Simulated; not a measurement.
# Al36C: the cost of one run

Program: an electronic-structure code. Level of theory: DFT PBE, scalar-relativistic, plane waves, PAW. These are calculated values, not measurements.

3 further runs of the same task are left out: 1 that didn't finish, 2 set aside as unsound or not needed.

## (1) The system as given

It takes space group P6_3/mmc (No. 194, hexagonal). Conventional cell: a = 2.827 Å, b = 2.827 Å, c = 9.186 Å, α = 90.00°, β = 90.00°, γ = 120.00°. Al (site symmetry -3m) has 12 Al at 2.82 to 2.83 Å as nearest neighbours. Al (site symmetry -6m2) is surrounded by 12 Al at 2.82 to 2.83 Å.

As a file:

```xyz
4
Lattice="2.8271 0.0000 0.0000 -1.4135 2.4483 0.0000 0.0000 0.0000 9.1860" Properties=species:S:1:pos:R:3 pbc="T T T"
Al    0.0000    0.0000    0.0000
Al    0.0000    1.6322    2.2965
Al    0.0000    0.0000    4.5930
Al    1.4135    0.8161    6.8895
```

Source of the structure: the Materials Project (structure only).

## (6) Plan of the scan

Atoms count from 1 in the order of the input.

C is moved over the surface cell; relaxed at each place: the height of the adsorbate's atoms; substrate rigid; the origin of the map has the adsorbate above Al33.

- position of C37 along the first surface vector, from above Al33: 6 values from 0.000 to 0.833, periodic
- position of C37 along the second surface vector, from above Al33: 6 values from 0.000 to 0.833, periodic

Relaxed at each point: the height of the adsorbate's atoms; substrate rigid. Points are written as (first, second).

The two vectors of the plane (Å): (2.853, 0.000, 0.000); (-1.427, 2.471, 0.000).

(The set-up runs are not shown.)

## (7) The run at (0/6, 0/6) of the map's two axes

Contents of input.yaml:

```yaml
crystal:
  lattice:
    - [5.707086311, 0.0, 0.0]
    - [-2.8535431555, 4.9424817269, 0.0]
    - [0.0, 0.0, 34.2605578988]
  atoms:
    - { symbol: Al, position: [0.1666666667, 0.3333333333, 0.1167523311] }
    - { symbol: Al, position: [0.1666666667, 0.8333333333, 0.1167523311] }
    - { symbol: Al, position: [0.6666666667, 0.3333333333, 0.1167523311] }
    - { symbol: Al, position: [0.6666666667, 0.8333333333, 0.1167523311] }
    - { symbol: Al, position: [0.0, 0.0, 0.1852090285] }
    - { symbol: Al, position: [0.0, 0.5, 0.1852090285] }
    - { symbol: Al, position: [0.5, 0.0, 0.1852090285] }
    - { symbol: Al, position: [0.5, 0.5, 0.1852090285] }
    - { symbol: Al, position: [0.3333333333, 0.1666666667, 0.2536657259] }
    - { symbol: Al, position: [0.3333333333, 0.6666666667, 0.2536657259] }
    - { symbol: Al, position: [0.8333333333, 0.1666666667, 0.2536657259] }
    - { symbol: Al, position: [0.8333333333, 0.6666666667, 0.2536657259] }
    - { symbol: Al, position: [0.0, 0.0, 0.3221224232] }
    - { symbol: Al, position: [0.0, 0.5, 0.3221224232] }
    - { symbol: Al, position: [0.5, 0.0, 0.3221224232] }
    - { symbol: Al, position: [0.5, 0.5, 0.3221224232] }
    - { symbol: Al, position: [0.1666666667, 0.3333333333, 0.3899858447] }
    - { symbol: Al, position: [0.1666666667, 0.8333333333, 0.3899858447] }
    - { symbol: Al, position: [0.6666666667, 0.3333333333, 0.3899858447] }
    - { symbol: Al, position: [0.6666666667, 0.8333333333, 0.3899858447] }
    - { symbol: Al, position: [0.0, 0.0, 0.4578168596] }
    - { symbol: Al, position: [0.0, 0.5, 0.4578168596] }
    - { symbol: Al, position: [0.5, 0.0, 0.4578168596] }
    - { symbol: Al, position: [0.5, 0.5, 0.4578168596] }
    - { symbol: Al, position: [0.3333333333, 0.1666666667, 0.526832505] }
    - { symbol: Al, position: [0.3333333333, 0.6666666667, 0.526832505] }
    - { symbol: Al, position: [0.8333333333, 0.1666666667, 0.526832505] }
    - { symbol: Al, position: [0.8333333333, 0.6666666667, 0.526832505] }
    - { symbol: Al, position: [0.0, 0.0, 0.5950901744] }
    - { symbol: Al, position: [0.0, 0.5, 0.5950901744] }
    - { symbol: Al, position: [0.5, 0.0, 0.5950901744] }
    - { symbol: Al, position: [0.5, 0.5, 0.5950901744] }
    - { symbol: Al, position: [0.1666666667, 0.3333333333, 0.664337048] }
    - { symbol: Al, position: [0.1666666667, 0.8333333333, 0.664337048] }
    - { symbol: Al, position: [0.6666666667, 0.3333333333, 0.664337048] }
    - { symbol: Al, position: [0.6666666667, 0.8333333333, 0.664337048] }
    - { symbol: C, position: [0.1666666667, 0.3333333333, 0.7221294519] }
basis:
  ecutwfc: 420
kpoints:
  mp_grid: { grid: [6, 6, 1] }
hamiltonian:
  xc: pbe
  pseudopotentials: { kind: paw, paw: { folder: soft_1 } }
scf:
  occupations: { method: gaussian, width: 0.1 }
output:
  forces: true
  eigenvalues: true
relax:
  adjacent_minimum: "off"
  f_tol: 0.025
  max_steps: 16
  constraints:
    - { sites: [0, 1, 2, 3, 4, 5, 6, 7, 8, 9, 10, 11, 12, 13, 14, 15, 16, 17, 18, 19, 20, 21, 22, 23, 24, 25, 26, 27, 28, 29, 30, 31, 32, 33, 34, 35] }
    - { sites: [36], fix: xy }
efield:
  axis: 3
  dipole_correction: true
  ramp_width: 0.04
```

On the command line:

```console
$ dft run input.yaml --threads 4 --pin off --max-ram 12288MiB --backend cpu --events-out ev --progress --plain --runs-dir out
```

Q: Estimate wall time and peak memory on 4 threads of Arm Neoverse V1, shared host.

About 77 s, with a peak of 2.1 GiB.
